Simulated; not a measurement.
**PdCl: pressure up to the limit of the methods**

Aim: compress PdCl (CsCl type) step by step, far beyond the usual range, and follow pressure and electronic structure. The runs shown use LAPW, crystal datasets and norm-conserving. Companion runs by PAW are cited. Its runs: the reference run (LAPW); volume scaled by 1 (crystal datasets and norm-conserving); volume scaled by 0.95 (LAPW); volume scaled by 0.85 (LAPW); volume scaled by 0.75 (LAPW, crystal datasets and norm-conserving); volume scaled by 0.65 (LAPW and norm-conserving); volume scaled by 0.55 (LAPW, crystal datasets and norm-conserving); volume scaled by 0.45 (LAPW); volume scaled by 0.4 (LAPW, crystal datasets and norm-conserving).

Method: DFT PBE, with the methods named in each step.

2 further runs of the same task are left out: 2 set aside as unsound or not needed. Runs told in other sessions of the task aren't counted.

**1. The structure to begin with**

The structure is cubic, space group Pm-3m (No. 221). The conventional cell has a = 3.248 Å, b = 3.248 Å, c = 3.248 Å, α = 90.00°, β = 90.00°, γ = 90.00°. Around Pd (site symmetry m-3m) lie 8 Cl at 2.81 Å. Around Cl (site symmetry m-3m) lie 8 Pd at 2.81 Å.

Coordinates:

```
CELL_PARAMETERS angstrom
3.24757 0.00000 0.00000
0.00000 3.24757 0.00000
0.00000 0.00000 3.24757
ATOMIC_POSITIONS crystal
Pd 0.00000 0.00000 0.00000
Cl 0.50000 0.50000 0.50000
```

Whether this phase is the stable one at these pressures isn't tested.

Atoms are numbered in the order of the input: Pd1, Cl2.

**2. The reference volume, LAPW**

Input file input.yaml:

```yaml
crystal:
  lattice:
    - [3.2475712111, 0.0, 0.0]
    - [0.0, 3.2475712111, 0.0]
    - [0.0, 0.0, 3.2475712111]
  atoms:
    - { symbol: Pd, position: [0.0, 0.0, 0.0] }
    - { symbol: Cl, position: [0.5, 0.5, 0.5] }
kpoints:
  mp_grid: { grid: [15, 15, 15] }
  band_path:
    path:
      - [0.0, 0.0, 0.0]
      - [0.0, 0.5, 0.0]
      - [0.5, 0.5, 0.0]
      - [0.0, 0.0, 0.0]
      - [0.5, 0.5, 0.5]
      - [0.0, 0.5, 0.0]
      - [0.5, 0.5, 0.5]
      - [0.5, 0.5, 0.0]
    npoints: 14
scf:
  occupations: { method: fermi_dirac, width: 0.08 }
hamiltonian:
  xc: pbe
  pseudopotentials: { kind: all_electron, lapw: { basis_error: 0.001 } }
output:
  forces: true
  stress: true
  eigenvalues: true
  populations: true
  dos: { projected: true, de: 0.2, e_range: [-14, 8] }
```

Run with:

```bash
dft run input.yaml --threads 1 --pin off --max-ram 2048MiB --backend cpu --events-out ev --progress --plain --runs-dir out
```

Output:

```text
Pd: projections on atomic orbitals take those of the free atom 1s2 2s2 2p6 3s2 3p6 3d10 4s2 4p6 4d10, of charge +0.00 (hamiltonian.pseudopotentials.projection_atoms)
Cl: projections on atomic orbitals take those of the free atom 1s2 2s2 2p6 3s2 3p5, of charge +0.00 (hamiltonian.pseudopotentials.projection_atoms)
LAPW: plane waves up to 7.334 Å⁻¹, error target 1.0e-3 eV per atom; small_component_spin mean_spin; Cl in spheres of 1.266 Å, 15 of its electrons in bands, Dirac shells []; Pd in spheres of 1.547 Å, 18 of its electrons in bands, Dirac shells []
Engine: dft
Pseudopotentials: kind: all_electron
Pseudopotential: Pd, LAPW, valence charge 18, Koelling and Harmon's equation, gaussian nucleus
Pseudopotential: Cl, LAPW, valence charge 15, Koelling and Harmon's equation, gaussian nucleus
Functional definition: PBE
  parameter kappa = 0.804
  parameter beta = 0.06672455060314922
  exchange = pbe_x(kappa = kappa, mu = beta*pi^2/3)
  correlation = pbe_c(beta = beta)
Crystal: 2 atoms, lattice volume = 34.251 Å³
Basis set: ecut = 204.91907986305117 eV, 251 PW (Γ), exchange–correlation at level 2
Bands: 21, of which v1, the nominal top of the filled ones, is band 17 counted from 1 (16 counted from 0)
Symmetry: 48 space group operations
Space group: Pm-3m (ITA 221), of the structure as read, at distance tolerance 3.2e-5 Å
k-points: 120 of 3375
Non-local potential: Pd, projectors of the file, none
Non-local potential: Cl, projectors of the file, none
Initial density: superposition of atomic densities (chi_scale 0.1, normalization cell, long waves kept (reshape's long-wave potential 0.00 eV rms))
Initial wavefunctions: plane waves of lowest kinetic energy (no species holds an atomic orbital)
Functional: x = pbe(κ = 0.804, μ = 0.2195149727645171), c = pbe(β = 0.06672455060314922)
iter 1 solved again at ethr=4.38e-3 eV; its pass at ethr=1.00e-1 eV (dr2=1.44e0 eV) is discarded
SCF iter   1: F=—  HF=-149865.572392 eV  |F-HF|=—  |Δ(HF+E_count)|=         —  Δρ=4.73e-2  dr2=1.45e0  ethr=4.38e-3  ⟨swp⟩=2.0  Hψ=17507  notcnv=0
preconditioner: auto → none  [metal: Δε(μ)=0.015 eV  Ē_g=10.530 eV  σ=0.080 eV  W_gap=0.05  n_scr=6 (ndim 8)  ℏωp=26.2 eV  f_vac=0.000  D(μ)=4.51/eV (n_scr^D=80)  sad-step TF]
SCF iter   2: F=—  HF=-149864.983483 eV  |F-HF|=—  |Δ(HF+E_count)|=   5.89e-1  Δρ=1.76e-2  dr2=1.54e-1  ethr=4.38e-3  ⟨swp⟩=3.0  Hψ=7931  notcnv=0
SCF iter   3: F=—  HF=-149864.312926 eV  |F-HF|=—  |Δ(HF+E_count)|=   6.71e-1  Δρ=5.63e-3  dr2=1.88e-2  ethr=4.65e-4  ⟨swp⟩=3.0  Hψ=8047  notcnv=0
iter 4 solved again at ethr=1.21e-6 eV; its pass at ethr=5.69e-5 eV (dr2=4.00e-4 eV) is discarded
SCF iter   4: F=—  HF=-149864.300793 eV  |F-HF|=—  |Δ(HF+E_count)|=         —  Δρ=1.11e-3  dr2=4.00e-4  ethr=1.21e-6  ⟨swp⟩=2.0  Hψ=12484  notcnv=0
the basis was enlarged: its passes take 337.8 KiB over the memory plan, 1 of 1 planned eigensolver slots
SCF iter   5: F=—  HF=-149864.300400 eV  |F-HF|=—  |Δ(HF+E_count)|=   3.92e-4  Δρ=2.30e-4  dr2=8.27e-6  ethr=1.21e-6  ⟨swp⟩=2.0  Hψ=7321  notcnv=0
SCF iter   6: F=—  HF=-149864.300399 eV  |F-HF|=—  |Δ(HF+E_count)|=   1.22e-6  Δρ=1.32e-4  dr2=6.21e-6  ethr=2.51e-8  ⟨swp⟩=3.0  Hψ=7643  notcnv=0
SCF iter   7: F=—  HF=-149864.300399 eV  |F-HF|=—  |Δ(HF+E_count)|=   5.78e-8  Δρ=1.59e-5  dr2=3.53e-8  ethr=1.88e-8  ⟨swp⟩=2.0  Hψ=7321  notcnv=0
SCF iter   8: F=-149864.300399 eV  HF=-149864.300399 eV  |F-HF|=1.46e-10  |Δ(HF+E_count)|=   5.28e-8  Δρ=3.71e-7  dr2=2.48e-11  ethr=1.07e-10  ⟨swp⟩=3.0  Hψ=7989  notcnv=0
SCF 1 converged in 8 iterations: F = -149864.300399 eV  dr2 = 2.48e-11
NSCF: frozen V_eff on 99 k-points
SCF converged after 8 iterations
Free energy (F): -149864.300399 eV
Harris-Foulkes:  -149864.300399 eV  (|F-HF|=1.46e-10)
Internal energy: -149864.243414 eV  (E = F + TS)
E sigma→0 (E₀):  -149864.271907 eV
Entropy (-TS):   -0.056985 eV (-28.493 meV/atom)
Fermi energy:    13.164047 eV
--- Per-component energies (eV) ---
  E_band       = -1706.392749
  E_kinetic    = 155917.509330
  E_xc         = -4689.820714
  E_electrostatic = -301091.932031  (all electrons and nuclei)
  E_smearing   = -0.056985  (= −TS)
  E_closure    = 0.000000  (closes the sum)
  E_atoms      = -149859.188632  (free atoms, spherical and without spin; not in F)
  Σ components = -149864.300399   (vs F -149864.300399, Δ=0.00e0)
  Basis errors (estimates in eV, not in F): energy 3.0e-4 per atom: plane waves 2.6e-4 (1.4e-4 summed), levels above the bands 8.2e-54, relativity 7.1e-8, radial functions 3.9e-5, core shells 2.1e-7; eigenvalues (radial functions only) 5.8e-6; not estimated: angular momenta, meshes, grids; target (lapw.basis_error) 1.0e-3; muffin-tin radii Cl 1.266 Å, Pd 1.547 Å
--- Forces (eV/Å), atoms counted from 1 ---
  atom   1  Pd    -0.00000000     0.00000000     0.00000000
  atom   2  Cl     0.00000000     0.00000000     0.00000000
  max |Σ_I F_I| component: 9.20e-31 eV/Å
--- Stress (GPa, compression-positive) ---
       -0.027677       0.000000       0.000000
        0.000000      -0.027677       0.000000
        0.000000       0.000000      -0.027677
  P = ⅓ Tr σ = -0.0277 GPa (-0.277 kbar)
--- Band table (eV; the first three rows and the last of 120) ---
  k-point 0: bands = ["-233.8995", "-172.8245", "-172.8245", "-172.8245", "-70.0831", "-35.8454", "-35.8454", "-35.8454", "-3.4630", "10.2235", "10.2235", "10.2235", "10.4725", "10.4725", "12.1426", "12.1426", "12.1426", "13.7787", "22.0503", "22.0503", "28.2025"]
  k-point 1: bands = ["-233.8995", "-172.8245", "-172.8245", "-172.8245", "-70.0831", "-35.8468", "-35.8453", "-35.8453", "-3.4370", "9.7589", "10.1750", "10.1750", "10.4863", "10.7437", "12.1475", "12.2100", "12.2100", "14.0178", "22.0100", "22.1279", "27.2432"]
  k-point 2: bands = ["-233.8995", "-172.8245", "-172.8245", "-172.8245", "-70.0829", "-35.8509", "-35.8449", "-35.8449", "-3.3623", "9.0282", "10.0511", "10.0511", "10.5259", "11.0431", "12.1612", "12.3892", "12.3892", "14.5832", "21.8951", "22.3022", "26.1240"]
  k-point 119: bands = ["-233.8995", "-172.8245", "-172.8245", "-172.8245", "-70.0783", "-35.8722", "-35.8722", "-35.8722", "-1.8461", "7.2338", "7.2338", "7.2685", "12.7544", "12.7544", "13.5274", "13.6606", "13.6606", "17.1791", "17.2959", "17.2959", "21.6883"]
--- Löwdin populations: 2 sites ---
  site symbol       q [e]
     0     Pd     45.2763
     1     Cl     17.5279
  spilling = 0.003108 (of n_electrons = 63.000000)
```

It took 13 s on 1 thread of Intel Xeon 6975P-C (Granite Rapids), shared host; peak memory 0.46 GiB.

This run gives: pressure -0.03 GPa; no gap.

Levels at the path's labelled points, in eV from the Fermi level:

```tsv
point	band 13	band 14	band 15	band 16	band 17	band 18	band 19
Γ	-2.69	-2.69	-1.02	-1.02	-1.02	0.61	8.89
X	-2.35	-0.91	-0.56	0.30	0.30	4.73	6.35
M	-2.19	-1.59	-1.59	-1.56	-0.40	3.13	9.42
Γ	-2.69	-2.69	-1.02	-1.02	-1.02	0.61	8.89
R	-0.37	-0.37	0.54	0.54	0.54	4.00	4.00
X	-2.35	-0.91	-0.56	0.30	0.30	4.73	6.35
R	-0.37	-0.37	0.54	0.54	0.54	4.00	4.00
M	-2.19	-1.59	-1.59	-1.56	-0.40	3.13	9.42
```

States per cell, counted by energy window (eV from the Fermi level, on a grid of 0.20 eV):

```tsv
from	to	total	Pd 4d	Cl 3p
-8	-7	0.00	0.00	0.00
-7	-6	0.44	0.05	0.37
-6	-5	2.10	0.34	1.71
-5	-4	1.45	0.30	1.12
-4	-3	1.87	0.48	1.36
-3	-2	1.11	0.96	0.14
-2	-1	3.64	3.44	0.11
-1	0	4.17	3.48	0.61
0	1	1.24	0.79	0.43
1	2	0.04	0.00	0.00
2	3	0.09	0.00	0.01
3	4	0.65	0.02	0.02
4	5	1.21	0.02	0.04
```

**3. Volume scaled by 1, crystal datasets**

Input file input.yaml:

```yaml
crystal:
  lattice:
    - [3.2475712111, 0.0, 0.0]
    - [0.0, 3.2475712111, 0.0]
    - [0.0, 0.0, 3.2475712111]
  atoms:
    - { symbol: Pd, position: [0.0, 0.0, 0.0] }
    - { symbol: Cl, position: [0.5, 0.5, 0.5] }
kpoints:
  mp_grid: { grid: [15, 15, 15] }
scf:
  occupations: { method: fermi_dirac, width: 0.08 }
hamiltonian:
  xc: pbe
  pseudopotentials: { kind: all_electron, datasets: crystal }
output:
  forces: true
  stress: true
  eigenvalues: true
```

Run with:

```bash
dft run input.yaml --threads 1 --pin off --max-ram 2048MiB --backend cpu --events-out ev --progress --plain --runs-dir out
```

Output, cut to the lines that bear on the results:

```text
[...]
[... 1 set-up line as earlier in the session ...]
Pseudopotential: Pd, paw, valence charge 18, recommended cutoff 260 eV (normal), Koelling and Harmon's equation, gaussian nucleus
Pseudopotential: Cl, paw, valence charge 7, recommended cutoff 260 eV (normal), Koelling and Harmon's equation, gaussian nucleus
[... 1 set-up line as earlier in the session ...]
[...]
Crystal: 2 atoms, lattice volume = 34.251 Å³
[...]
--- Stress (GPa, compression-positive) ---
       -0.024507      -0.000000       0.000000
        0.000000      -0.024507       0.000000
        0.000000       0.000000      -0.024507
  P = ⅓ Tr σ = -0.0245 GPa (-0.245 kbar)
  It holds what live shells' own plane waves past their cutoff add
--- Band table (eV; the first three rows and the last of 120) ---
  k-point 0: bands = ["-3.4629", "10.2236", "10.2236", "10.2236", "10.4724", "10.4724", "12.1426", "12.1426", "12.1426", "13.7786", "22.0502"]
[...]
```

Wall time 7.1 s (1 thread of Intel Xeon 6975P-C (Granite Rapids), shared host); peak memory 0.56 GiB.

Result: pressure -0.02 GPa; no gap.

**4. Volume scaled by 1, norm-conserving**

Edit input.yaml of step 3 so:

```diff
@@ -14,3 +14,3 @@
   xc: pbe
-  pseudopotentials: { kind: all_electron, datasets: crystal }
+  pseudopotentials: { kind: nc }
 output:
```

Run with:

```bash
dft run input.yaml --threads 1 --pin off --max-ram 2048MiB --backend cpu --events-out ev --progress --plain --runs-dir out
```

Output, cut to the lines that bear on the results:

```text
[...]
Pseudopotentials: kind: nc
Pseudopotential: Pd, nc, valence charge 18, recommended cutoff 1115.666836 eV (normal), Pd.nc.paw
Pseudopotential: Cl, nc, valence charge 7, recommended cutoff 789.130201 eV (normal), Cl.nc.paw (PseudoDojo's, or run here from an input of PseudoDojo's: the run reads no file of this project's for it)
[... 1 set-up line as earlier in the session ...]
[...]
Crystal: 2 atoms, lattice volume = 34.251 Å³
[...]
--- Stress (GPa, compression-positive) ---
       -0.060581      -0.000000       0.000000
        0.000000      -0.060581      -0.000000
        0.000000      -0.000000      -0.060581
  P = ⅓ Tr σ = -0.0606 GPa (-0.606 kbar)
--- Band table (eV; the first three rows and the last of 120) ---
  k-point 0: bands = ["-71.2105", "-36.9678", "-36.9678", "-36.9678", "-4.5921", "9.0946", "9.0946", "9.0946", "9.3455", "9.3455", "11.0137", "11.0137", "11.0137", "12.6497", "20.9245", "20.9245", "27.0770"]
[...]
```

Wall time 6.5 s (1 thread of Intel Xeon 6975P-C (Granite Rapids), shared host); peak memory 0.49 GiB.

In short: pressure -0.06 GPa; no gap.

**5. Volume scaled by 0.95, LAPW**

Input file input.yaml:

```yaml
crystal:
  lattice:
    - [3.1925169955, 0.0, 0.0]
    - [0.0, 3.1925169955, 0.0]
    - [0.0, 0.0, 3.1925169955]
  atoms:
    - { symbol: Pd, position: [0.0, 0.0, 0.0] }
    - { symbol: Cl, position: [0.5, 0.5, 0.5] }
kpoints:
  mp_grid: { grid: [15, 15, 15] }
scf:
  occupations: { method: fermi_dirac, width: 0.08 }
hamiltonian:
  xc: pbe
  pseudopotentials: { kind: all_electron, lapw: { basis_error: 0.001 } }
output:
  forces: true
  stress: true
  eigenvalues: true
  populations: true
```

Run with:

```bash
dft run input.yaml --threads 1 --pin off --max-ram 2048MiB --backend cpu --events-out ev --progress --plain --runs-dir out
```

Output, cut to the lines that bear on the results:

```text
Pd: projections on atomic orbitals take those of the free atom 1s2 2s2 2p6 3s2 3p6 3d10 4s2 4p6 4d10, of charge +0.00 (hamiltonian.pseudopotentials.projection_atoms)
Cl: projections on atomic orbitals take those of the free atom 1s2 2s2 2p6 3s2 3p5, of charge +0.00 (hamiltonian.pseudopotentials.projection_atoms)
[...]
--- Stress (GPa, compression-positive) ---
        4.300676       0.000000       0.000000
        0.000000       4.300676       0.000000
        0.000000       0.000000       4.300676
  P = ⅓ Tr σ = 4.3007 GPa (43.007 kbar)
--- Band table (eV; the first three rows and the last of 120) ---
[... band rows left out ...]
[...]
--- Löwdin populations: 2 sites ---
  site symbol       q [e]
     0     Pd     45.2800
     1     Cl     17.5161
  spilling = 0.003236 (of n_electrons = 63.000000)
```

Wall time 10 s (1 thread of Intel Xeon 6975P-C (Granite Rapids), shared host); peak memory 0.46 GiB.

In short: pressure 4.30 GPa; no gap.

**6. Volume scaled by 0.85, LAPW**

Edit input.yaml of step 5 so:

```diff
@@ -2,5 +2,5 @@
   lattice:
-    - [3.1925169955, 0.0, 0.0]
-    - [0.0, 3.1925169955, 0.0]
-    - [0.0, 0.0, 3.1925169955]
+    - [3.0763210562, 0.0, 0.0]
+    - [0.0, 3.0763210562, 0.0]
+    - [0.0, 0.0, 3.0763210562]
   atoms:
```

Run with:

```bash
dft run input.yaml --threads 1 --pin off --max-ram 2048MiB --backend cpu --events-out ev --progress --plain --runs-dir out
```

Output, cut to the lines that bear on the results:

```text
Pd: projections on atomic orbitals take those of the free atom 1s2 2s2 2p6 3s2 3p6 3d10 4s2 4p6 4d10, of charge +0.00 (hamiltonian.pseudopotentials.projection_atoms)
Cl: projections on atomic orbitals take those of the free atom 1s2 2s2 2p6 3s2 3p5, of charge +0.00 (hamiltonian.pseudopotentials.projection_atoms)
[...]
--- Stress (GPa, compression-positive) ---
       18.629559       0.000000       0.000000
        0.000000      18.629559       0.000000
        0.000000       0.000000      18.629559
  P = ⅓ Tr σ = 18.6296 GPa (186.296 kbar)
--- Band table (eV; the first three rows and the last of 120) ---
[... band rows left out ...]
[...]
--- Löwdin populations: 2 sites ---
  site symbol       q [e]
     0     Pd     45.2856
     1     Cl     17.4888
  spilling = 0.003582 (of n_electrons = 63.000000)
```

Wall time 9.8 s (1 thread of Intel Xeon 6975P-C (Granite Rapids), shared host); peak memory 0.45 GiB.

Read from it: pressure 18.63 GPa; no gap.

**7. Volume scaled by 0.75, LAPW**

Edit input.yaml of step 6 so:

```diff
@@ -2,5 +2,5 @@
   lattice:
-    - [3.0763210562, 0.0, 0.0]
-    - [0.0, 3.0763210562, 0.0]
-    - [0.0, 0.0, 3.0763210562]
+    - [2.9506142622, 0.0, 0.0]
+    - [0.0, 2.9506142622, 0.0]
+    - [0.0, 0.0, 2.9506142622]
   atoms:
```

Run with:

```bash
dft run input.yaml --threads 1 --pin off --max-ram 2048MiB --backend cpu --events-out ev --progress --plain --runs-dir out
```

Output, cut to the lines that bear on the results:

```text
Pd: projections on atomic orbitals take those of the free atom 1s2 2s2 2p6 3s2 3p6 3d10 4s2 4p6 4d10, of charge +0.00 (hamiltonian.pseudopotentials.projection_atoms)
Cl: projections on atomic orbitals take those of the free atom 1s2 2s2 2p6 3s2 3p5, of charge +0.00 (hamiltonian.pseudopotentials.projection_atoms)
[...]
--- Stress (GPa, compression-positive) ---
       46.453663      -0.000000       0.000000
       -0.000000      46.453663       0.000000
        0.000000       0.000000      46.453663
  P = ⅓ Tr σ = 46.4537 GPa (464.537 kbar)
--- Band table (eV; the first three rows and the last of 120) ---
[... band rows left out ...]
[...]
--- Löwdin populations: 2 sites ---
  site symbol       q [e]
     0     Pd     45.2874
     1     Cl     17.4550
  spilling = 0.004089 (of n_electrons = 63.000000)
```

It took 11 s on 1 thread of Intel Xeon 6975P-C (Granite Rapids), shared host; peak memory 0.49 GiB.

Result: pressure 46.45 GPa; no gap.

**8. Volume scaled by 0.75, crystal datasets**

Edit input.yaml of step 7 so:

```diff
@@ -14,3 +14,3 @@
   xc: pbe
-  pseudopotentials: { kind: all_electron, lapw: { basis_error: 0.001 } }
+  pseudopotentials: { kind: all_electron, datasets: crystal }
 output:
@@ -19,2 +19 @@
   eigenvalues: true
-  populations: true
```

Run with:

```bash
dft run input.yaml --threads 1 --pin off --max-ram 2048MiB --backend cpu --events-out ev --progress --plain --runs-dir out
```

Output, cut to the lines that bear on the results:

```text
[...]
[... 1 set-up line as earlier in the session ...]
Pseudopotential: Pd, paw, valence charge 18, recommended cutoff 320 eV (normal), Koelling and Harmon's equation, gaussian nucleus
Pseudopotential: Cl, paw, valence charge 7, recommended cutoff 320 eV (normal), Koelling and Harmon's equation, gaussian nucleus
[... 1 set-up line as earlier in the session ...]
[...]
Crystal: 2 atoms, lattice volume = 25.688 Å³
[...]
--- Stress (GPa, compression-positive) ---
       46.454673      -0.000000       0.000000
        0.000000      46.454673       0.000000
        0.000000       0.000000      46.454673
  P = ⅓ Tr σ = 46.4547 GPa (464.547 kbar)
  It holds what live shells' own plane waves past their cutoff add
--- Band table (eV; the first three rows and the last of 120) ---
  k-point 0: bands = ["0.9741", "15.3466", "15.3466", "16.1630", "16.1630", "16.1630", "18.1932", "18.1932", "18.1932", "21.8043", "28.6406"]
[...]
```

Wall time 8.2 s (1 thread of Intel Xeon 6975P-C (Granite Rapids), shared host); peak memory 0.61 GiB.

Read from it: pressure 46.45 GPa; no gap.

**9. Volume scaled by 0.75, norm-conserving**

Edit input.yaml of step 8 so:

```diff
@@ -14,3 +14,3 @@
   xc: pbe
-  pseudopotentials: { kind: all_electron, datasets: crystal }
+  pseudopotentials: { kind: nc }
 output:
```

Run with:

```bash
dft run input.yaml --threads 1 --pin off --max-ram 2048MiB --backend cpu --events-out ev --progress --plain --runs-dir out
```

Output, cut to the lines that bear on the results:

```text
[...]
[... 4 set-up lines as earlier in the session ...]
[...]
Crystal: 2 atoms, lattice volume = 25.688 Å³
[...]
--- Stress (GPa, compression-positive) ---
       46.389656      -0.000000       0.000000
       -0.000000      46.389656      -0.000000
        0.000000       0.000000      46.389656
  P = ⅓ Tr σ = 46.3897 GPa (463.897 kbar)
--- Band table (eV; the first three rows and the last of 120) ---
  k-point 0: bands = ["-65.6278", "-31.3810", "-31.3810", "-31.3810", "-0.5327", "13.8427", "13.8427", "14.6554", "14.6554", "14.6554", "16.6875", "16.6875", "16.6875", "20.2976", "27.1380", "27.1380", "34.7675"]
[...]
```

Run time: 5.2 s. Hardware: 1 thread of Intel Xeon 6975P-C (Granite Rapids), shared host; peak memory 0.45 GiB.

This run gives: pressure 46.39 GPa; no gap.

**10. Volume scaled by 0.65, LAPW**

Input file input.yaml:

```yaml
crystal:
  lattice:
    - [2.8131731804, 0.0, 0.0]
    - [0.0, 2.8131731804, 0.0]
    - [0.0, 0.0, 2.8131731804]
  atoms:
    - { symbol: Pd, position: [0.0, 0.0, 0.0] }
    - { symbol: Cl, position: [0.5, 0.5, 0.5] }
kpoints:
  mp_grid: { grid: [15, 15, 15] }
scf:
  occupations: { method: fermi_dirac, width: 0.08 }
hamiltonian:
  xc: pbe
  pseudopotentials: { kind: all_electron, lapw: { basis_error: 0.001 } }
output:
  forces: true
  stress: true
  eigenvalues: true
  populations: true
```

Run with:

```bash
dft run input.yaml --threads 1 --pin off --max-ram 2048MiB --backend cpu --events-out ev --progress --plain --runs-dir out
```

Output, cut to the lines that bear on the results:

```text
Pd: projections on atomic orbitals take those of the free atom 1s2 2s2 2p6 3s2 3p6 3d10 4s2 4p6 4d10, of charge +0.00 (hamiltonian.pseudopotentials.projection_atoms)
Cl: projections on atomic orbitals take those of the free atom 1s2 2s2 2p6 3s2 3p5, of charge +0.00 (hamiltonian.pseudopotentials.projection_atoms)
[...]
--- Stress (GPa, compression-positive) ---
      102.185417      -0.000000       0.000000
       -0.000000     102.185417       0.000000
        0.000000       0.000000     102.185417
  P = ⅓ Tr σ = 102.1854 GPa (1021.854 kbar)
--- Band table (eV; the first three rows and the last of 120) ---
[... band rows left out ...]
[...]
--- Löwdin populations: 2 sites ---
  site symbol       q [e]
     0     Pd     45.2838
     1     Cl     17.4125
  spilling = 0.004819 (of n_electrons = 63.000000)
```

Run time: 12 s. Hardware: 1 thread of Intel Xeon 6975P-C (Granite Rapids), shared host; peak memory 0.49 GiB.

In short: pressure 102.19 GPa; no gap.

[end of part 1 of 2]
